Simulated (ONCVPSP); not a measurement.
# An ONCV potential for bromine, from input to tests

Do these settings give a usable potential? It is generated, then checked for transferability, scattering, ghosts and hardness.

The numbers are computed with ONCVPSP 4.0.1 (PBE, scalar-relativistic, spin-unpolarised reference atom).

## Step 1: Settings

The settings as typed:

```
element                 : bromine (Br, Z = 35)
type                    : optimised norm-conserving Vanderbilt (ONCV)
frozen core             : [Ne]
valence charge          : 25
reference configuration : 3s2 3p6 3d10 4s2 4p5
partial waves           : 3s+4s: rc 0.95 bohr, ncon 4, nbas 6, qcut 12.7 1/bohr, 3 projectors, debl 2.6 Ha; 3p+4p: rc 0.85 bohr, ncon 5, nbas 8, qcut 12.8 1/bohr, 2 projectors; 3d: rc 0.90 bohr, ncon 4, nbas 9, qcut 20.3 1/bohr, 2 projectors, debl 1.1 Ha
local potential         : polynomial inside 0.65 bohr (lpopt 5, dvloc0 1 Ha)
core correction         : Teter function, fcfact 1.75, rcfact 1
```

The outer shells as boxes (Hund's rule for the drawing; the calculation is spin-unpolarised):

```
[Ne] core
3s [↑↓]
3p [↑↓][↑↓][↑↓]
3d [↑↓][↑↓][↑↓][↑↓][↑↓]
4s [↑↓]
4p [↑↓][↑↓][↑ ]
```

The nodes and maxima of the atom's own shells, from an earlier all-electron run, set the scale for the radii.

All-electron outer shells of the reference configuration (PBE, scalar-relativistic, ld1.x):

| shell | level (eV) | outermost node (bohr) | outermost maximum (bohr) |
| --- | --- | --- | --- |
| 2s | -1733.10 | 0.06 | 0.16 |
| 2p | -1528.56 | – | 0.13 |
| 3s | -238.08 | 0.23 | 0.48 |
| 3p | -173.49 | 0.21 | 0.48 |
| 3d | -66.72 | – | 0.43 |
| 4s | -20.13 | 0.67 | 1.41 |
| 4p | -7.86 | 0.70 | 1.66 |

## Step 2: Generation

Br.dat

```
# ATOM AND REFERENCE CONFIGURATION
# atsym  z   nc   nv     iexc    psfile
  Br 35.00    3    5        4      upf
#
#   n    l    f
    1    0    2.00
    2    0    2.00
    2    1    6.00
    3    0    2.00
    3    1    6.00
    3    2   10.00
    4    0    2.00
    4    1    5.00
#
# PSEUDOPOTENTIAL AND OPTIMIZATION
# lmax
    2
#
#   l,   rc,      ep,       ncon, nbas, qcut
    0    0.95    0.00    4    6   12.70
    1    0.85    0.00    5    8   12.80
    2    0.90    0.00    4    9   20.30
#
# LOCAL POTENTIAL
# lloc, lpopt,  rc(5),   dvloc0
    4    5    0.65    1.00
#
# VANDERBILT-KLEINMAN-BYLANDER PROJECTORs
# l, nproj, debl
    0    3    2.60
    1    2    1.70
    2    2    1.10
#
# MODEL CORE CHARGE
# icmod, fcfact, rcfact
    3    1.75    1.00
#
# LOG DERIVATIVE ANALYSIS
# epsh1, epsh2, depsh
  -10.00    5.00    0.04
#
# OUTPUT GRID
# rlmax, drl
    6.00    0.01
#
# TEST CONFIGURATIONS
# ncnf
    4
# nvcnf
#   n    l    f
    5
    3    0    2.00
    3    1    6.00
    3    2   10.00
    4    0    2.00
    4    1    4.00
#
    5
    3    0    2.00
    3    1    6.00
    3    2   10.00
    4    0    2.00
    4    1    3.00
#
    5
    3    0    2.00
    3    1    6.00
    3    2   10.00
    4    0    2.00
    4    1    2.00
#
    5
    3    0    1.00
    3    1    6.00
    3    2   10.00
    4    0    2.00
    4    1    5.00
#
```

Command:

```bash
$ oncvpsp.x < Br.dat > Br.out
```

Output in Br.out (without the consistency checks and plot data):

```text
ONCVPSP  (Optimized Norm-Conservinng Vanderbilt PSeudopotential)
scalar-relativistic version 4.0.1

#   n    l    f        energy (Ha)
    1    0    2.00    -4.8943222E+02
    2    0    2.00    -6.3690277E+01
    2    1    6.00    -5.6173473E+01
    3    0    2.00    -8.7490983E+00
    3    1    6.00    -6.3757134E+00
    3    2   10.00    -2.4518416E+00
    4    0    2.00    -7.3992800E-01
    4    1    5.00    -2.8883916E-01

Reference configufation results
  iterations    24
  all-electron total energy (Ha)   -2.60641272D+03

Begin loop to  construct optimized pseudo wave functions
and semi-local pseudopoentials for all angular momenta

   Wellstate for l =  0  n =  5
     eigenvalue =   1.8601
     asymptotic potential =   2.3601
     half-point radius =  2.2073

Calculating optimized projector #   1

 for l=   0

    Fraction of norm inside rc  0.959059
    Optimizing pswf for qcut=  12.70 a_B^-1,  ecut=  80.58 Ha
    Residual kinetic energy error=  8.84D-06 Ha

    Energy error per electron        Cutoff
         Ha          eV             Ha
         0.01000     0.27211       43.26
         0.00100     0.02721       58.94
         0.00010     0.00272       69.59
         0.00001     0.00027       80.58

Calculating optimized projector #   2

 for l=   0

    Fraction of norm inside rc  0.081922
    Optimizing pswf for qcut=  12.70 a_B^-1,  ecut=  80.58 Ha
    Residual kinetic energy error=  3.74D-05 Ha

    Energy error per electron        Cutoff
         Ha          eV             Ha
         0.01000     0.27211       39.72
         0.00100     0.02721       61.22
         0.00010     0.00272       75.05
         0.00001     0.00027      115.28

Calculating optimized projector #   3

 for l=   0

    Fraction of norm inside rc  0.054509
    Optimizing pswf for qcut=  12.70 a_B^-1,  ecut=  80.58 Ha
    Residual kinetic energy error=  4.78D-05 Ha

    Energy error per electron        Cutoff
         Ha          eV             Ha
         0.01000     0.27211       38.40
         0.00100     0.02721       61.96
         0.00010     0.00272       76.51
         0.00001     0.00027      110.19

Calculating optimized projector #   1

 for l=   1

    Fraction of norm inside rc  0.893970
    Optimizing pswf for qcut=  12.80 a_B^-1,  ecut=  81.87 Ha
    Residual kinetic energy error=  1.43D-04 Ha

    Energy error per electron        Cutoff
         Ha          eV             Ha
         0.01000     0.27211       59.94
         0.00100     0.02721       72.47
         0.00010     0.00272       84.01
         0.00001     0.00027      169.12

Calculating optimized projector #   2

 for l=   1

    Fraction of norm inside rc  0.035192
    Optimizing pswf for qcut=  12.80 a_B^-1,  ecut=  81.87 Ha
    Residual kinetic energy error=  2.45D-05 Ha

    Energy error per electron        Cutoff
         Ha          eV             Ha
         0.01000     0.27211       46.40
         0.00100     0.02721       61.86
         0.00010     0.00272       74.53
         0.00001     0.00027      103.35

WARNING wellstate: negative energy specified for n= 4 l=  2
WARNING scattering state with energy  0.25000000
WARNING will be used for the first projector

   Wellstate for l =  2  n =  4
     eigenvalue =   0.2500
     asymptotic potential =   0.7500
     half-point radius =  5.9735

Calculating optimized projector #   1

 for l=   2

    Fraction of norm inside rc  0.867863
    Optimizing pswf for qcut=  20.30 a_B^-1,  ecut= 206.14 Ha
    Residual kinetic energy error=  7.99D-08 Ha

    Energy error per electron        Cutoff
         Ha          eV             Ha
         0.01000     0.27211      128.27
         0.00100     0.02721      149.98
         0.00010     0.00272      167.84
         0.00001     0.00027      182.30

Calculating optimized projector #   2

 for l=   2

    Fraction of norm inside rc  0.013067
    Optimizing pswf for qcut=  20.30 a_B^-1,  ecut= 206.14 Ha
    Residual kinetic energy error=  9.56D-09 Ha

    Energy error per electron        Cutoff
         Ha          eV             Ha
         0.01000     0.27211       88.94
         0.00100     0.02721      120.29
         0.00010     0.00272      145.44
         0.00001     0.00027      165.64

Construct Vanderbilt / Kleinmman-Bylander projectors

B matrix Hermiticity error, ll=   0
   1   2    2.1075E-03
   1   3   -2.1403E-03
   2   3    2.1251E-04

  Orthonormal projector coefficients  4.7789E+01  1.4055E+01  3.0155E+00

B matrix Hermiticity error, ll=   1
   1   2    1.2108E-03

  Orthonormal projector coefficients  9.9541E+00  1.1373E+00

B matrix Hermiticity error, ll=   2
   1   2    2.5969E-04

  Orthonormal projector coefficients -2.0234E+01 -5.5538E+00

Model core correction analysis
  based on d2Exc/dn_idn_j

d2excae - all-electron derivatives

   -5.104119D-02   -4.817912D-02   -4.035441D-02   -3.788387D-03
   -2.110716D-03
   -4.817923D-02   -4.732614D-02   -4.007388D-02   -4.218683D-03
   -2.388674D-03
   -4.035470D-02   -4.007405D-02   -4.098643D-02   -5.833208D-03
   -3.229750D-03
   -3.788300D-03   -4.218567D-03   -5.833024D-03   -3.015719D-02
   -2.413410D-02
   -2.110716D-03   -2.388663D-03   -3.229719D-03   -2.413425D-02
   -2.359309D-02

d2excps - pseudofunction derivatives with no core correction

   -5.925360D-02   -4.876427D-02   -4.437258D-02   -5.170677D-03
   -2.459738D-03
   -4.876529D-02   -4.746151D-02   -4.491237D-02   -4.368044D-03
   -2.478657D-03
   -4.437337D-02   -4.491242D-02   -4.365560D-02   -5.984255D-03
   -3.452700D-03
   -5.170413D-03   -4.367926D-03   -5.984072D-03   -3.031517D-02
   -2.415995D-02
   -2.459824D-03   -2.478646D-03   -3.452675D-03   -2.416009D-02
   -2.360079D-02

rms 2nd derivative error    2.519408E-03

rmatch, rhocmatch    0.2683  201.5411

Teter function model core charge with specified parameters

d2excps - pseudofunction derivatives with core correction

   -5.114310D-02   -4.765691D-02   -4.450468D-02   -4.212512D-03
   -2.352236D-03
   -4.765698D-02   -4.715261D-02   -4.486202D-02   -4.237842D-03
   -2.449817D-03
   -4.450473D-02   -4.486207D-02   -4.356449D-02   -6.001325D-03
   -3.449648D-03
   -4.212453D-03   -4.237722D-03   -6.001146D-03   -3.020195D-02
   -2.414726D-02
   -2.352241D-03   -2.449806D-03   -3.449624D-03   -2.414741D-02
   -2.359805D-02

rms 2nd derivative error    1.877994E-03

Pseudoatom total energy -412.620776

Diagnostic tests using Vanderbilt-Kleinman-Bylander pseudopotentials
  1 or more projectors used as specified by nproj input data

   l    rcore       rmatch      e in        delta e   norm test  slope test

   0   0.9535691   0.9825215  -8.7490983   0.0000301   1.0004093   1.0003757
   0   0.9535691   0.9825215  -0.7399280   0.0000390   1.0001040   1.0000752
   0   0.9535691   0.9825215   1.8600720   0.0002850   1.0005442   1.0005442

   1   0.8511195   0.8769613  -6.3757134   0.0000957   1.0003198   1.0003674
   1   0.8511195   0.8769613  -0.2888392   0.0000595   1.0002483   1.0001670

   2   0.9035877   0.9310226  -2.4518416  -0.0000470   1.0002929   1.0003375
   2   0.9035877   0.9310226   0.2500000   0.0000069   1.0005437   1.0005437

 Testing for bound ghosts
   n   l    E NL Schr. Eq   E Basis Diag.   E Cutoff

   1   0       -8.749068       -8.749067    209.43
   2   0       -0.739889       -0.614944    209.43

   2   1       -6.375618       -6.375585    419.29
   3   1       -0.288780        0.153661    419.29

   3   2       -2.451889       -2.451350    543.79

 Testing for highly-localized positive-energy ghosts
       l    <radius>/rc     E Basis Diag.   E Cutoff

       0        0.996370       73.072473    209.43  WARNING - GHOST(+)

Test configuration 0

   n   l     f        eae           eps        diff
   1   0  2.0000 -489.43222259
   2   0  2.0000  -63.69027665
   2   1  6.0000  -56.17347329
   3   0  2.0000   -8.74909825   -8.74906811    3.01D-05
   3   1  6.0000   -6.37571341   -6.37561771    9.57D-05
   3   2 10.0000   -2.45184156   -2.45188858   -4.70D-05
   4   0  2.0000   -0.73992800   -0.73988896    3.90D-05
   4   1  5.0000   -0.28883916   -0.28877971    5.95D-05

    Total energies and differences
      AE_ref= -2.60641272D+03  AE_tst= -2.60641272D+03  dif=  0.00D+00
      PS_ref= -4.12620776D+02  PS_tst= -4.12620776D+02  dif=  1.92D-11
      PSP excitation error= -1.92D-11

Test configuration 1

   n   l     f        eae           eps        diff
   1   0  2.0000 -489.85009186
   2   0  2.0000  -64.10483209
   2   1  6.0000  -56.58846601
   3   0  2.0000   -9.16127904   -9.16131540   -3.64D-05
   3   1  6.0000   -6.78781641   -6.78766626    1.50D-04
   3   2 10.0000   -2.86339271   -2.86340026   -7.55D-06
   4   0  2.0000   -1.11700682   -1.11695015    5.67D-05
   4   1  4.0000   -0.64203818   -0.64194864    8.95D-05

    Total energies and differences
      AE_ref= -2.60641272D+03  AE_tst= -2.60595137D+03  dif=  4.61D-01
      PS_ref= -4.12620776D+02  PS_tst= -4.12159418D+02  dif=  4.61D-01
      PSP excitation error= -5.02D-06

Test configuration 2

   n   l     f        eae           eps        diff
   1   0  2.0000 -490.33541981
   2   0  2.0000  -64.58373501
   2   1  6.0000  -57.06818863
   3   0  2.0000   -9.63552652   -9.63578675   -2.60D-04
   3   1  6.0000   -7.26187731   -7.26168249    1.95D-04
   3   2 10.0000   -3.33636511   -3.33634421    2.09D-05
   4   0  2.0000   -1.53753508   -1.53747413    6.09D-05
   4   1  3.0000   -1.03727758   -1.03715612    1.21D-04

    Total energies and differences
      AE_ref= -2.60641272D+03  AE_tst= -2.60511493D+03  dif=  1.30D+00
      PS_ref= -4.12620776D+02  PS_tst= -4.11322943D+02  dif=  1.30D+00
      PSP excitation error= -4.26D-05

Test configuration 3

   n   l     f        eae           eps        diff
   1   0  2.0000 -490.87923066
   2   0  2.0000  -65.11756358
   2   1  6.0000  -57.60327114
   3   0  2.0000  -10.16203841  -10.16271128   -6.73D-04
   3   1  6.0000   -7.78806765   -7.78784182    2.26D-04
   3   2 10.0000   -3.86086265   -3.86082534    3.73D-05
   4   0  2.0000   -1.99197313   -1.99192484    4.83D-05
   4   1  2.0000   -1.46583636   -1.46567938    1.57D-04

    Total energies and differences
      AE_ref= -2.60641272D+03  AE_tst= -2.60386608D+03  dif=  2.55D+00
      PS_ref= -4.12620776D+02  PS_tst= -4.10074023D+02  dif=  2.55D+00
      PSP excitation error= -1.14D-04

Test configuration 4

   n   l     f        eae           eps        diff
   1   0  2.0000 -490.62065212
   2   0  2.0000  -64.75317917
   2   1  6.0000  -57.24718053
   3   0  1.0000   -9.66671538   -9.69379347   -2.71D-02
   3   1  6.0000   -7.28560673   -7.29747694   -1.19D-02
   3   2 10.0000   -3.34708704   -3.35486907   -7.78D-03
   4   0  2.0000   -1.21921232   -1.22051676   -1.30D-03
   4   1  5.0000   -0.71050121   -0.71063657   -1.35D-04

    Total energies and differences
      AE_ref= -2.60641272D+03  AE_tst= -2.59721605D+03  dif=  9.20D+00
      PS_ref= -4.12620776D+02  PS_tst= -4.03408290D+02  dif=  9.21D+00
      PSP excitation error= -1.58D-02
```

Wall time 7.1 s (1 thread, shared host).

The projector energies used in the d channel were -2.452, 0.250 Ha; the program set a typed value aside.

All-electron and pseudo partial waves u(r) = r·R(r), from the program's wave files:

| r (bohr) | 3d AE | 3d PS |
| --- | --- | --- |
| 0.047 | 0.0446 | 0.0083 |
| 0.095 | 0.2194 | 0.0629 |
| 0.142 | 0.4654 | 0.1905 |
| 0.190 | 0.7225 | 0.3986 |
| 0.237 | 0.9384 | 0.6543 |
| 0.285 | 1.1057 | 0.9257 |
| 0.332 | 1.2147 | 1.1571 |
| 0.380 | 1.2763 | 1.3252 |
| 0.427 | 1.2961 | 1.4091 |
| 0.475 | 1.2843 | 1.4177 |
| 0.522 | 1.2497 | 1.3695 |
| 0.570 | 1.1982 | 1.2864 |
| 0.617 | 1.1374 | 1.1924 |
| 0.665 | 1.0692 | 1.0974 |
| 0.712 | 0.9996 | 1.0112 |
| 0.760 | 0.9278 | 0.9312 |
| 0.807 | 0.8586 | 0.8591 |
| 0.855 | 0.7902 | 0.7900 |
| 0.902 | 0.7262 | 0.7260 |
| 0.950 | 0.6644 | 0.6643 |
| 0.997 | 0.6077 | 0.6075 |
| 1.045 | 0.5537 | 0.5535 |
| 1.092 | 0.5046 | 0.5045 |
| 1.140 | 0.4584 | 0.4583 |
| 1.187 | 0.4168 | 0.4167 |
| 1.235 | 0.3778 | 0.3777 |

Densities times 4π (e/bohr³); a dash where the program caps the true core:

| r (bohr) | pseudo valence | true core | model core |
| --- | --- | --- | --- |
| 0.047 | 43.85 | – | 319.7 |
| 0.142 | 87.81 | – | 141.8 |
| 0.237 | 174.2 | 391.2 | 23.75 |
| 0.332 | 226.1 | 50.26 | 0.8032 |
| 0.427 | 196.1 | 5.821 | 0.00523 |
| 0.522 | 128 | 0.6464 | 0.0001803 |
| 0.617 | 71.72 | 0.07158 | 0.0002043 |
| 0.712 | 38.41 | 0.007908 | 3.106e-05 |
| 0.807 | 20.95 | 0.0008791 | 6.348e-08 |
| 0.902 | 12.02 | 9.747e-05 | 0 |
| 0.997 | 7.485 | 1.098e-05 | 0 |
| 1.092 | 5.149 | 1.268e-06 | 0 |
| 1.187 | 3.88 | 1.199e-07 | 0 |

## Step 3: The configuration tests of the same run

Excitation and ionisation energies from 3s2 3p6 3d10 4s2 4p5, with the error of the potential.

```tsv
valence configuration	charge	ΔE all-electron (eV)	error AE − PS (meV)
3s2 3p6 3d10 4s2 4p4	+1	12.554	-0.1
3s2 3p6 3d10 4s2 4p3	+2	35.315	-1.2
3s2 3p6 3d10 4s2 4p2	+3	69.298	-3.1
3s1 3p6 3d10 4s2 4p5	+1	250.255	-430
```

## Step 4: Logarithmic derivatives

Taken from the files of the generation run. The phase is arctan(r·R′/R) of the radial function R, unwrapped, with energies in Ha. A pole is an energy at which the radial function vanishes at the test radius. The pseudo phase is shifted by a multiple of π to meet the all-electron one at the reference energy. Levels narrower than the energy grid can be missing from the poles. The last column is the largest difference on the grid between −0.5 and +0.5 Ha.

| channel | radius (bohr) | reference (Ha) | poles AE | poles PS | window around the reference with phases within 0.05 rad (Ha) | largest difference near zero (rad) |
| --- | --- | --- | --- | --- | --- | --- |
| s | 0.97 | -0.74 | -7.76 | -7.76 | the whole range | 0.000 |
| p | 0.86 | -0.29 | -4.20 | -4.20 | the whole range | 0.000 |
| d | 0.91 | -2.45 | -0.92 | -0.92 | the whole range | 0.000 |

Phases (rad) along the scan:

| E (Ha) | s AE | s PS | d AE | d PS |
| --- | --- | --- | --- | --- |
| -9.96 | -0.192 | -0.192 | 1.199 | 1.199 |
| -9.16 | -1.127 | -1.127 | 1.168 | 1.168 |
| -8.36 | -1.456 | -1.456 | 1.129 | 1.129 |
| -7.56 | -1.598 | -1.598 | 1.076 | 1.076 |
| -6.76 | -1.683 | -1.683 | 0.999 | 0.999 |
| -5.96 | -1.746 | -1.746 | 0.880 | 0.880 |
| -5.16 | -1.799 | -1.799 | 0.667 | 0.667 |
| -4.36 | -1.850 | -1.850 | 0.236 | 0.236 |
| -3.56 | -1.904 | -1.904 | -0.496 | -0.496 |
| -2.76 | -1.966 | -1.966 | -1.077 | -1.077 |
| -1.96 | -2.042 | -2.042 | -1.371 | -1.371 |
| -1.16 | -2.140 | -2.140 | -1.534 | -1.534 |
| -0.36 | -2.275 | -2.275 | -1.645 | -1.645 |
| 0.44 | -2.469 | -2.469 | -1.733 | -1.733 |
| 1.24 | -2.751 | -2.751 | -1.815 | -1.815 |
| 2.04 | -3.126 | -3.126 | -1.901 | -1.901 |
| 2.84 | -3.520 | -3.520 | -2.002 | -2.002 |
| 3.64 | -3.837 | -3.837 | -2.133 | -2.133 |
| 4.44 | -4.058 | -4.058 | -2.320 | -2.318 |

## Step 5: Convergence and ghost test

From the same output: the cutoffs (Ha) at which the residual kinetic energy of the hardest occupied pseudo-wave falls to 1 and 0.1 mHa per electron are 150 Ha and 168 Ha.

The program's own ghost test: no bound ghost flagged; GHOST(+) flagged for s at 1988.4 eV.

Cutoff (Ha) at which the first wave of each channel reaches a given error (Ha per electron):

| error | s | p | d |
| --- | --- | --- | --- |
| 1.0e-02 | 43.3 | 59.9 | 128.3 |
| 3.2e-03 | 52.0 | 66.5 | 139.6 |
| 1.0e-03 | 58.9 | 72.5 | 150.0 |
| 3.2e-04 | 64.8 | 78.0 | 159.2 |
| 1.0e-04 | 69.6 | 84.0 | 167.8 |
| 3.2e-05 | 74.6 | 114.5 | 175.4 |
| 1.0e-05 | 80.6 | 169.1 | 182.3 |

## Step 6: Outcome

| quantity | value |
| --- | --- |
| cutoffs for 1 and 0.1 mHa per electron, occupied waves | 150 Ha and 168 Ha |
| bound ghosts | none found |
| GHOST(+) flags | s at 1988 eV |
| largest test error (AE − PS) | -430 meV, for 3s1 3p6 3d10 4s2 4p5 |
| largest phase difference near zero energy, channels read | 0.000 rad |
| rms error of d²Exc/dn², without and with the model core | 2.52 and 1.88 mHa |
| projector energies reset by the program | d: -2.452, 0.250 Ha |

In words: The worst unpolarised test, 3s1 3p6 3d10 4s2 4p5, is off by 430 meV on 250.3 eV; by total energies transferability rates as fair for so large an energy. That test lies far up in energy; among those under 40 eV, nearer to bonding, the largest error is 1.2 meV. By its cutoff, 150 Ha for the looser tolerance, it is very hard. At the looser tolerance the 3d wave is the slowest; 3p needs 72 Ha. It is free of bound ghosts as far as tested. Near zero energy the phases of the channels with partial waves agree within 0.001 rad. The program also flags highly localised states, GHOST(+) (s). All of this concerns the isolated atom, not yet a solid.
